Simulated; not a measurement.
BGe, an atomisation energy

Program: an electronic-structure code, Python API.

Script `run_tae.py`:
```python
"""Atomisation energy of BGe at the given geometry."""

from collections import Counter
from dataclasses import dataclass

import dft as az


@dataclass(frozen=True)
class RunConfig:
    basis_set: str = "6-31G*"
    functional: str = "r2scan"


settings = RunConfig()


def energy(molecule, charge=0, unpaired=0):
    calc = molecule.calculation().basis(gaussian=settings.basis_set).functional(settings.functional)
    if charge:
        calc = calc.charge(charge)
    if unpaired:
        calc = calc.spin("collinear", total=unpaired)
    return calc.run(threads=1, backend="cpu").report["free_energy_ev"]


def main() -> None:
    geometry_ang = [
        ("Ge", [0.0, 0.0, 0.0]),
        ("B", [0.0, 0.0, 1.975]),
    ]
    geometry = az.Crystal.molecule()
    for symbol, xyz in geometry_ang:
        geometry = geometry.atom(symbol, xyz)

    # unpaired electrons of the ground-state atoms
    unpaired = {"Ge": 2, "B": 1}
    counts = Counter(site.symbol for site in geometry.cartesian_sites)
    atom_energy = {s: energy(az.Crystal.molecule().atom(s, (0, 0, 0)), 0, unpaired[s]) for s in counts}
    whole = energy(geometry, 0, 3)
    for s, e in atom_energy.items():
        print(f"{s:2s} x{counts[s]}  {e:14.5f} eV")
    print(f"BGe: {whole:.5f} eV")
    split = sum(counts[s] * e for s, e in atom_energy.items()) - whole
    print(f"atomisation energy (no zero-point term): {23.060548 * split:.1f} kcal/mol, {split / sum(counts.values()):.3f} eV an atom")


if __name__ == "__main__":
    main()
```

Output of `python run_tae.py`:
```text
Ge x1    -56507.83990 eV
B  x1      -670.13826 eV
BGe: -57181.44101 eV
atomisation energy (no zero-point term): 79.9 kcal/mol, 1.731 eV an atom
```

79.9 kcal/mol from the electronic energies, without the zero-point term.

Total energies depend on the basis set; only differences at equal settings carry meaning. The geometry is a force-field or estimated start, not a minimum of this method, and the basis set is short of its limit. All parts are taken at fixed geometry, without zero-point energy. The run takes the species as open-shell (spin multiplicity 4), which needn't be its ground state. The spin state was assumed, and another may lie lower. Finished in 8.2 s on 1 thread of Arm Neoverse V1 (shared host), peak memory 0.18 GiB.
